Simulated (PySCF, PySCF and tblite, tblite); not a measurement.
# C5H6N2: conformers and averaged spectra, part 2 of 3

PySCF and tblite. Atoms count from 0. Earlier steps stand in the parts before.

## (8) Shieldings, conformer 3: mPW1PW91/pcSseg-1 in cyclohexane

What the job is given:

```
{"job": {"xc": "mPW1PW91", "basis": "pcSseg-1", "solvent": "cyclohexane", "kind": "nmr", "pop": false}, "charge": 0, "multiplicity": 1}
N      4.740348    -0.699152     0.433500
C      3.642955    -0.391793     0.282066
C      2.344322    -0.026941     0.102282
C      1.199319     0.322237    -0.063691
C     -0.178979     0.682326    -0.247228
C     -1.115942    -0.524562     0.020255
N     -2.519381    -0.236680    -0.144925
H     -0.429940     1.499291     0.437963
H     -0.322855     1.037038    -1.273571
H     -0.854862    -1.337639    -0.662370
H     -0.961224    -0.876828     1.043594
H     -2.823183     0.491303     0.492138
H     -2.724965     0.061886    -1.091857
```

The log of the run:

```text
coarse grid: 11280 points
cycle   1  E = -303.3539230943  dE =  9.961e-01  |g| = 4.842e-01  |ddm| = 3.693e+00
cycle   2  E = -303.2585896398  dE =  9.533e-02  |g| = 8.202e-01  |ddm| = 1.377e+00
cycle   3  E = -303.4019110788  dE = -1.433e-01  |g| = 1.740e-01  |ddm| = 8.735e-01
cycle   4  E = -303.4085644392  dE = -6.653e-03  |g| = 5.149e-02  |ddm| = 1.802e-01
cycle   5  E = -303.4091287729  dE = -5.643e-04  |g| = 1.109e-02  |ddm| = 5.002e-02
cycle   6  E = -303.4091552360  dE = -2.646e-05  |g| = 2.867e-03  |ddm| = 1.259e-02
cycle   7  E = -303.4091568888  dE = -1.653e-06  |g| = 1.044e-03  |ddm| = 3.269e-03
final grid: 110256 points
cycle   8  E = -303.4509277010  dE = -2.511e-05  |g| = 5.150e-03  |ddm| = 7.485e-02
cycle   9  E = -303.4509243964  dE =  3.305e-06  |g| = 6.478e-03  |ddm| = 1.032e-02
cycle  10  E = -303.4509335510  dE = -9.155e-06  |g| = 1.335e-03  |ddm| = 5.461e-03
cycle  11  E = -303.4509339978  dE = -4.469e-07  |g| = 3.124e-04  |ddm| = 1.246e-03
cycle  12  E = -303.4509340217  dE = -2.392e-08  |g| = 8.581e-05  |ddm| = 3.309e-04
cycle  13  E = -303.4509340231  dE = -1.350e-09  |g| = 3.604e-05  |ddm| = 9.309e-05
cycle  14  E = -303.4509340233  dE = -2.314e-10  |g| = 1.659e-05  |ddm| = 3.932e-05
converged SCF energy = -303.4509340233

GIAO shielding tensors (ppm)
atom      isotropic    diamagn.    paramagn.     s11        s22        s33       span
  0 N      -25.008     343.009    -368.017   -199.197   -198.714    322.886    522.083
  1 C       73.682     266.978    -193.297    -34.212    -34.130    289.388    323.600
  2 C      123.744     242.978    -119.234     53.840     55.857    261.536    207.696
  3 C       94.956     258.117    -163.161     -7.809     -6.529    299.206    307.016
  4 C      157.487     254.457     -96.970    133.221    156.463    182.775     49.554
  5 C      138.067     245.082    -107.015    108.397    141.773    164.030     55.633
  6 N      224.419     314.717     -90.298    199.430    230.938    242.888     43.459
  7 H       29.282      30.241      -0.959     24.857     29.265     33.724      8.867
  8 H       29.282      30.090      -0.808     24.857     29.264     33.724      8.866
  9 H       28.602      29.954      -1.352     23.340     29.777     32.689      9.349
 10 H       28.602      30.018      -1.417     23.335     29.780     32.691      9.356
 11 H       30.916      30.196       0.720     24.364     28.613     39.771     15.407
 12 H       30.911      30.092       0.819     24.361     28.602     39.769     15.408
```

Wall time 13 s (1 thread of Arm Neoverse V1, shared host); peak memory 0.83 GiB.

This run: HOMO -7.27 eV, LUMO -1.17 eV; dipole 6.15 D.

## (9) Single-point energy, conformer 3: PBE0/def2-SVP in cyclohexane

The job, as its differences from that of step 8:

```diff
@@ -1,2 +1,2 @@
-{"job": {"xc": "mPW1PW91", "basis": "pcSseg-1", "solvent": "cyclohexane", "kind": "nmr", "pop": false}, "charge": 0, "multiplicity": 1}
+{"job": {"xc": "PBE0", "basis": "def2-SVP", "solvent": "cyclohexane", "kind": "sp"}, "charge": 0, "multiplicity": 1}
 N      4.740348    -0.699152     0.433500
```

The log of the run:

```text
coarse grid: 11280 points
cycle   1  E = -302.8860811717  dE =  9.513e-01  |g| = 4.694e-01  |ddm| = 4.522e+00
cycle   2  E = -302.7891305187  dE =  9.695e-02  |g| = 8.049e-01  |ddm| = 1.550e+00
cycle   3  E = -302.9325839355  dE = -1.435e-01  |g| = 1.633e-01  |ddm| = 8.452e-01
cycle   4  E = -302.9387151475  dE = -6.131e-03  |g| = 4.706e-02  |ddm| = 2.089e-01
cycle   5  E = -302.9392071107  dE = -4.920e-04  |g| = 9.804e-03  |ddm| = 5.914e-02
cycle   6  E = -302.9392291746  dE = -2.206e-05  |g| = 2.780e-03  |ddm| = 1.649e-02
cycle   7  E = -302.9392306662  dE = -1.492e-06  |g| = 1.202e-03  |ddm| = 3.574e-03
final grid: 110256 points
cycle   8  E = -302.9782403737  dE = -2.227e-05  |g| = 6.674e-03  |ddm| = 3.092e-02
cycle   9  E = -302.9782359212  dE =  4.452e-06  |g| = 8.069e-03  |ddm| = 1.796e-02
cycle  10  E = -302.9782506425  dE = -1.472e-05  |g| = 1.751e-03  |ddm| = 9.850e-03
cycle  11  E = -302.9782514317  dE = -7.892e-07  |g| = 3.860e-04  |ddm| = 1.973e-03
cycle  12  E = -302.9782514713  dE = -3.957e-08  |g| = 6.960e-05  |ddm| = 4.565e-04
cycle  13  E = -302.9782514721  dE = -7.918e-10  |g| = 3.832e-05  |ddm| = 1.103e-04
cycle  14  E = -302.9782514723  dE = -2.685e-10  |g| = 1.758e-05  |ddm| = 4.243e-05
converged SCF energy = -302.9782514723
```

Wall time 5.6 s (1 thread of Arm Neoverse V1, shared host); peak memory 0.57 GiB.

In short: HOMO -7.04 eV, LUMO -1.01 eV; dipole 6.08 D.

## (10) Shieldings, conformer 4: mPW1PW91/pcSseg-1 in cyclohexane

What the job is given:

```
{"job": {"xc": "mPW1PW91", "basis": "pcSseg-1", "solvent": "cyclohexane", "kind": "nmr", "pop": false}, "charge": 0, "multiplicity": 1}
N      4.775543    -0.712104    -0.166549
C      3.671974    -0.402526    -0.254677
C      2.363583    -0.039951    -0.352267
C      1.205853     0.292554    -0.447749
C     -0.182365     0.654695    -0.531567
C     -1.079834    -0.389544     0.152701
N     -2.468341    -0.018905    -0.049706
H     -0.328169     1.631102    -0.058906
H     -0.477564     0.737127    -1.580971
H     -0.920558    -1.363881    -0.317758
H     -0.789530    -0.474213     1.213984
H     -2.688676     0.833886     0.454636
H     -3.086305    -0.747752     0.287089
```

The log of the run:

```text
coarse grid: 11280 points
cycle   1  E = -303.3544510586  dE =  9.960e-01  |g| = 4.832e-01  |ddm| = 3.705e+00
cycle   2  E = -303.2597368223  dE =  9.471e-02  |g| = 8.186e-01  |ddm| = 1.353e+00
cycle   3  E = -303.4019863805  dE = -1.422e-01  |g| = 1.728e-01  |ddm| = 8.603e-01
cycle   4  E = -303.4084706986  dE = -6.484e-03  |g| = 5.208e-02  |ddm| = 1.767e-01
cycle   5  E = -303.4090481948  dE = -5.775e-04  |g| = 1.033e-02  |ddm| = 5.045e-02
cycle   6  E = -303.4090708906  dE = -2.270e-05  |g| = 2.847e-03  |ddm| = 1.162e-02
cycle   7  E = -303.4090724200  dE = -1.529e-06  |g| = 1.206e-03  |ddm| = 2.941e-03
final grid: 110256 points
cycle   8  E = -303.4502982589  dE = -2.550e-05  |g| = 5.132e-03  |ddm| = 7.959e-02
cycle   9  E = -303.4502943237  dE =  3.935e-06  |g| = 6.648e-03  |ddm| = 1.051e-02
cycle  10  E = -303.4503040054  dE = -9.682e-06  |g| = 1.478e-03  |ddm| = 5.513e-03
cycle  11  E = -303.4503045598  dE = -5.544e-07  |g| = 2.973e-04  |ddm| = 1.267e-03
cycle  12  E = -303.4503045813  dE = -2.151e-08  |g| = 8.301e-05  |ddm| = 3.244e-04
cycle  13  E = -303.4503045826  dE = -1.265e-09  |g| = 3.563e-05  |ddm| = 9.187e-05
cycle  14  E = -303.4503045828  dE = -2.199e-10  |g| = 1.666e-05  |ddm| = 3.844e-05
converged SCF energy = -303.4503045828

GIAO shielding tensors (ppm)
atom      isotropic    diamagn.    paramagn.     s11        s22        s33       span
  0 N      -24.081     342.970    -367.051   -200.439   -197.289    325.484    525.922
  1 C       73.698     267.123    -193.425    -34.197    -34.142    289.433    323.630
  2 C      124.098     242.480    -118.382     53.705     54.561    264.028    210.322
  3 C       93.517     257.224    -163.708    -11.093     -8.178    299.821    310.914
  4 C      161.638     252.557     -90.919    140.490    161.345    183.077     42.587
  5 C      138.491     245.326    -106.834    117.101    134.768    163.605     46.505
  6 N      228.895     312.562     -83.667    191.607    237.645    257.433     65.827
  7 H       29.268      29.519      -0.251     24.303     29.315     34.185      9.882
  8 H       28.979      28.439       0.540     24.272     28.594     34.070      9.798
  9 H       28.739      30.197      -1.459     24.230     29.317     32.668      8.439
 10 H       28.279      30.810      -2.532     22.838     29.013     32.985     10.147
 11 H       31.217      29.858       1.359     24.212     29.544     39.895     15.682
 12 H       30.562      28.673       1.889     23.172     27.125     41.389     18.217
```

Run time: 13 s. Hardware: 1 thread of Arm Neoverse V1, shared host; peak memory 0.83 GiB.

This run: HOMO -7.30 eV, LUMO -1.15 eV; dipole 6.21 D.

## (11) Single-point energy, conformer 4: PBE0/def2-SVP in cyclohexane

The job, as its differences from that of step 10:

```diff
@@ -1,2 +1,2 @@
-{"job": {"xc": "mPW1PW91", "basis": "pcSseg-1", "solvent": "cyclohexane", "kind": "nmr", "pop": false}, "charge": 0, "multiplicity": 1}
+{"job": {"xc": "PBE0", "basis": "def2-SVP", "solvent": "cyclohexane", "kind": "sp"}, "charge": 0, "multiplicity": 1}
 N      4.775543    -0.712104    -0.166549
```

The log of the run:

```text
coarse grid: 11280 points
cycle   1  E = -302.8866132199  dE =  9.515e-01  |g| = 4.680e-01  |ddm| = 4.498e+00
cycle   2  E = -302.7906173857  dE =  9.600e-02  |g| = 8.023e-01  |ddm| = 1.370e+00
cycle   3  E = -302.9325883636  dE = -1.420e-01  |g| = 1.622e-01  |ddm| = 7.643e-01
cycle   4  E = -302.9385719934  dE = -5.984e-03  |g| = 4.749e-02  |ddm| = 1.911e-01
cycle   5  E = -302.9390736661  dE = -5.017e-04  |g| = 9.135e-03  |ddm| = 5.748e-02
cycle   6  E = -302.9390925075  dE = -1.884e-05  |g| = 2.789e-03  |ddm| = 1.454e-02
cycle   7  E = -302.9390939294  dE = -1.422e-06  |g| = 1.324e-03  |ddm| = 3.480e-03
final grid: 110256 points
cycle   8  E = -302.9775859453  dE = -2.307e-05  |g| = 6.655e-03  |ddm| = 3.282e-02
cycle   9  E = -302.9775809931  dE =  4.952e-06  |g| = 8.177e-03  |ddm| = 1.676e-02
cycle  10  E = -302.9775961345  dE = -1.514e-05  |g| = 1.806e-03  |ddm| = 9.316e-03
cycle  11  E = -302.9775969742  dE = -8.397e-07  |g| = 3.860e-04  |ddm| = 1.980e-03
cycle  12  E = -302.9775970136  dE = -3.944e-08  |g| = 6.893e-05  |ddm| = 4.809e-04
cycle  13  E = -302.9775970144  dE = -7.872e-10  |g| = 3.790e-05  |ddm| = 9.855e-05
cycle  14  E = -302.9775970146  dE = -2.563e-10  |g| = 1.777e-05  |ddm| = 4.019e-05
converged SCF energy = -302.9775970146
```

Wall time 5.5 s (1 thread of Arm Neoverse V1, shared host); peak memory 0.58 GiB.

In short: HOMO -7.06 eV, LUMO -1.00 eV; dipole 6.14 D.

## (12) Couplings, conformer 1: B3LYP/6-31G*+pcJ-1

What the job is given:

```
{"job": {"xc": "B3LYP", "basis": {"default": "6-31G*", "H": "pcJ-1"}, "nuclei": ["H", "F", "P", "Si", "B"], "kind": "j"}, "charge": 0, "multiplicity": 1}
N      4.222296     1.066972    -0.896214
C      3.210003     0.583432    -0.645230
C      2.006537     0.018971    -0.353505
C      0.952638    -0.512532    -0.092957
C     -0.341334    -1.061532     0.207035
C     -1.356475     0.055891     0.569062
N     -1.644236     0.996202    -0.485692
H     -0.704763    -1.619000    -0.662836
H     -0.251726    -1.754471     1.047894
H     -2.296672    -0.420281     0.860403
H     -0.976542     0.619027     1.425594
H     -2.015092     0.526691    -1.304580
H     -0.809024     1.501117    -0.761351
```

The log of the run:

```text
coarse grid: 11280 points
cycle   1  E = -303.5451104502  dE =  9.894e-01  |g| = 5.418e-01  |ddm| = 4.977e+00
cycle   2  E = -303.3778978132  dE =  1.672e-01  |g| = 9.990e-01  |ddm| = 3.176e+00
cycle   3  E = -303.6014365454  dE = -2.235e-01  |g| = 2.550e-01  |ddm| = 2.531e+00
cycle   4  E = -303.6170231350  dE = -1.559e-02  |g| = 6.104e-02  |ddm| = 3.977e-01
cycle   5  E = -303.6178133516  dE = -7.902e-04  |g| = 2.187e-02  |ddm| = 1.064e-01
cycle   6  E = -303.6178924043  dE = -7.905e-05  |g| = 1.314e-02  |ddm| = 2.765e-02
cycle   7  E = -303.6179339791  dE = -4.157e-05  |g| = 2.482e-03  |ddm| = 1.268e-02
cycle   8  E = -303.6179355316  dE = -1.552e-06  |g| = 3.663e-04  |ddm| = 3.120e-03
final grid: 110256 points
cycle   9  E = -303.5635982441  dE = -2.537e-05  |g| = 5.752e-03  |ddm| = 6.592e-02
cycle  10  E = -303.5635938121  dE =  4.432e-06  |g| = 7.156e-03  |ddm| = 1.275e-02
cycle  11  E = -303.5636058035  dE = -1.199e-05  |g| = 1.764e-03  |ddm| = 7.868e-03
cycle  12  E = -303.5636066023  dE = -7.987e-07  |g| = 4.498e-04  |ddm| = 2.600e-03
cycle  13  E = -303.5636066515  dE = -4.927e-08  |g| = 1.137e-04  |ddm| = 6.403e-04
cycle  14  E = -303.5636066532  dE = -1.667e-09  |g| = 8.635e-05  |ddm| = 2.406e-04
cycle  15  E = -303.5636066548  dE = -1.552e-09  |g| = 1.996e-05  |ddm| = 1.349e-04
cycle  16  E = -303.5636066548  dE = -9.231e-11  |g| = 4.303e-06  |ddm| = 2.527e-05
converged SCF energy = -303.5636066548

Indirect spin-spin couplings (Hz)
  i      j    bonds     total        FC       PSO       DSO        SD
  7 H    8 H    2    -18.959   -18.672     2.021    -2.308         -
  7 H    9 H    3      4.106     4.122     0.409    -0.425         -
  7 H   10 H    3     11.747    12.605     1.934    -2.792         -
  7 H   12 H    4     -0.492    -0.247     0.555    -0.800         -
  8 H    9 H    3      3.360     3.309     0.246    -0.195         -
  8 H   10 H    3      2.152     2.157     0.392    -0.397         -
  8 H   11 H    4     -1.114    -0.622     1.186    -1.678         -
  8 H   12 H    4     -1.164    -0.573     1.254    -1.845         -
  9 H   10 H    2    -14.553   -14.118     1.830    -2.265         -
  9 H   11 H    3      2.975     3.165     0.627    -0.816         -
  9 H   12 H    3     16.066    17.257     2.561    -3.753         -
 10 H   11 H    3     15.811    17.000     2.576    -3.765         -
 10 H   12 H    3      3.491     3.602     0.489    -0.600         -
 11 H   12 H    2     -8.408    -8.266     4.266    -4.408         -
```

Wall time 14 s (1 thread of Arm Neoverse V1, shared host); peak memory 0.75 GiB.

This run: HOMO -6.82 eV, LUMO -1.10 eV; dipole 4.63 D.

## (13) Couplings, conformer 2: B3LYP/6-31G*+pcJ-1

What the job is given:

```
{"job": {"xc": "B3LYP", "basis": {"default": "6-31G*", "H": "pcJ-1"}, "nuclei": ["H", "F", "P", "Si", "B"], "kind": "j"}, "charge": 0, "multiplicity": 1}
N      4.258924     1.306182     0.020929
C      3.253660     0.749513     0.054847
C      2.058321     0.100123     0.100645
C      1.006271    -0.493474     0.136199
C     -0.275672    -1.142088     0.209169
C     -1.371702    -0.154608     0.642660
N     -1.630615     0.779700    -0.437227
H     -0.532846    -1.539935    -0.775874
H     -0.216966    -1.968383     0.922636
H     -2.293603    -0.713020     0.827537
H     -1.067768     0.327970     1.587721
H     -2.387391     1.408740    -0.195345
H     -0.805003     1.339767    -0.625225
```

The log of the run:

```text
coarse grid: 11280 points
cycle   1  E = -303.5453960066  dE =  9.904e-01  |g| = 5.385e-01  |ddm| = 5.077e+00
cycle   2  E = -303.3840287528  dE =  1.614e-01  |g| = 9.878e-01  |ddm| = 3.225e+00
cycle   3  E = -303.6008290341  dE = -2.168e-01  |g| = 2.523e-01  |ddm| = 2.569e+00
cycle   4  E = -303.6159052566  dE = -1.508e-02  |g| = 6.117e-02  |ddm| = 3.952e-01
cycle   5  E = -303.6166935000  dE = -7.882e-04  |g| = 2.201e-02  |ddm| = 1.098e-01
cycle   6  E = -303.6167762797  dE = -8.278e-05  |g| = 1.284e-02  |ddm| = 2.779e-02
cycle   7  E = -303.6168163898  dE = -4.011e-05  |g| = 2.301e-03  |ddm| = 1.290e-02
cycle   8  E = -303.6168177432  dE = -1.353e-06  |g| = 3.922e-04  |ddm| = 2.874e-03
final grid: 110256 points
cycle   9  E = -303.5627732814  dE = -2.618e-05  |g| = 5.682e-03  |ddm| = 6.016e-02
cycle  10  E = -303.5627690536  dE =  4.228e-06  |g| = 7.065e-03  |ddm| = 1.316e-02
cycle  11  E = -303.5627807264  dE = -1.167e-05  |g| = 1.680e-03  |ddm| = 7.771e-03
cycle  12  E = -303.5627814487  dE = -7.223e-07  |g| = 4.545e-04  |ddm| = 2.270e-03
cycle  13  E = -303.5627814992  dE = -5.047e-08  |g| = 1.118e-04  |ddm| = 6.240e-04
cycle  14  E = -303.5627815007  dE = -1.485e-09  |g| = 8.899e-05  |ddm| = 2.684e-04
cycle  15  E = -303.5627815023  dE = -1.677e-09  |g| = 1.985e-05  |ddm| = 1.475e-04
cycle  16  E = -303.5627815024  dE = -8.686e-11  |g| = 4.198e-06  |ddm| = 2.730e-05
converged SCF energy = -303.5627815024

Indirect spin-spin couplings (Hz)
  i      j    bonds     total        FC       PSO       DSO        SD
  7 H    8 H    2    -18.977   -18.645     2.029    -2.361         -
  7 H    9 H    3      3.249     3.320     0.479    -0.550         -
  7 H   10 H    3     11.746    12.593     1.967    -2.814         -
  7 H   11 H    4     -0.536     0.067     1.413    -2.017         -
  7 H   12 H    4     -0.316    -0.224     0.346    -0.438         -
  8 H    9 H    3      5.547     5.486     0.183    -0.122         -
  8 H   10 H    3      1.336     1.398     0.468    -0.529         -
  8 H   11 H    4      1.817     2.406     1.512    -2.101         -
  8 H   12 H    4     -1.003    -0.419     1.353    -1.938         -
  9 H   10 H    2    -10.726   -10.328     1.810    -2.209         -
  9 H   11 H    3      2.901     3.044     0.567    -0.710         -
  9 H   12 H    3     16.138    17.307     2.554    -3.724         -
 10 H   11 H    3      1.388     1.683     0.702    -0.997         -
 10 H   12 H    3      3.101     3.316     0.555    -0.771         -
 11 H   12 H    2     -9.670    -9.491     4.292    -4.471         -
```

Wall time 14 s (1 thread of Arm Neoverse V1, shared host); peak memory 0.76 GiB.

Key values: HOMO -6.81 eV, LUMO -1.05 eV; dipole 4.77 D.

## (14) Couplings, conformer 3: B3LYP/6-31G*+pcJ-1

What the job is given:

```
{"job": {"xc": "B3LYP", "basis": {"default": "6-31G*", "H": "pcJ-1"}, "nuclei": ["H", "F", "P", "Si", "B"], "kind": "j"}, "charge": 0, "multiplicity": 1}
N      4.740348    -0.699152     0.433500
C      3.642955    -0.391793     0.282066
C      2.344322    -0.026941     0.102282
C      1.199319     0.322237    -0.063691
C     -0.178979     0.682326    -0.247228
C     -1.115942    -0.524562     0.020255
N     -2.519381    -0.236680    -0.144925
H     -0.429940     1.499291     0.437963
H     -0.322855     1.037038    -1.273571
H     -0.854862    -1.337639    -0.662370
H     -0.961224    -0.876828     1.043594
H     -2.823183     0.491303     0.492138
H     -2.724965     0.061886    -1.091857
```

The log of the run:

```text
coarse grid: 11280 points
cycle   1  E = -303.5445747762  dE =  9.888e-01  |g| = 5.390e-01  |ddm| = 5.144e+00
cycle   2  E = -303.3802076297  dE =  1.644e-01  |g| = 9.926e-01  |ddm| = 3.493e+00
cycle   3  E = -303.6003034678  dE = -2.201e-01  |g| = 2.549e-01  |ddm| = 2.723e+00
cycle   4  E = -303.6160337432  dE = -1.573e-02  |g| = 5.921e-02  |ddm| = 3.985e-01
cycle   5  E = -303.6167782871  dE = -7.445e-04  |g| = 2.264e-02  |ddm| = 1.124e-01
cycle   6  E = -303.6168721572  dE = -9.387e-05  |g| = 1.282e-02  |ddm| = 2.802e-02
cycle   7  E = -303.6169111000  dE = -3.894e-05  |g| = 2.411e-03  |ddm| = 1.275e-02
cycle   8  E = -303.6169125626  dE = -1.463e-06  |g| = 4.360e-04  |ddm| = 3.642e-03
final grid: 110256 points
cycle   9  E = -303.5633336416  dE = -2.427e-05  |g| = 5.680e-03  |ddm| = 5.957e-02
cycle  10  E = -303.5633287721  dE =  4.870e-06  |g| = 7.177e-03  |ddm| = 1.227e-02
cycle  11  E = -303.5633409166  dE = -1.214e-05  |g| = 1.886e-03  |ddm| = 7.883e-03
cycle  12  E = -303.5633418473  dE = -9.306e-07  |g| = 4.285e-04  |ddm| = 2.786e-03
cycle  13  E = -303.5633418913  dE = -4.398e-08  |g| = 1.183e-04  |ddm| = 5.947e-04
cycle  14  E = -303.5633418931  dE = -1.820e-09  |g| = 9.024e-05  |ddm| = 2.838e-04
cycle  15  E = -303.5633418948  dE = -1.715e-09  |g| = 1.915e-05  |ddm| = 1.470e-04
cycle  16  E = -303.5633418949  dE = -8.231e-11  |g| = 4.438e-06  |ddm| = 3.279e-05
converged SCF energy = -303.5633418949

Indirect spin-spin couplings (Hz)
  i      j    bonds     total        FC       PSO       DSO        SD
  7 H    8 H    2    -18.006   -17.753     1.962    -2.215         -
  7 H    9 H    3     11.716    12.579     1.933    -2.796         -
  7 H   10 H    3      4.572     4.570     0.370    -0.368         -
  7 H   12 H    4     -0.437    -0.213     0.580    -0.804         -
  8 H    9 H    3      4.573     4.571     0.370    -0.368         -
  8 H   10 H    3     11.719    12.582     1.933    -2.796         -
  8 H   11 H    4     -0.436    -0.213     0.578    -0.801         -
  9 H   10 H    2    -14.742   -14.355     1.779    -2.167         -
  9 H   11 H    3     16.106    17.312     2.586    -3.792         -
  9 H   12 H    3      3.234     3.400     0.601    -0.767         -
 10 H   11 H    3      3.211     3.378     0.603    -0.770         -
 10 H   12 H    3     16.107    17.312     2.586    -3.792         -
 11 H   12 H    2     -8.058    -7.896     4.432    -4.594         -
```

It took 14 s on 1 thread of Arm Neoverse V1, shared host; peak memory 0.76 GiB.

Key values: HOMO -6.86 eV, LUMO -0.98 eV; dipole 5.32 D.

(Part 2 of 3 ends here.)
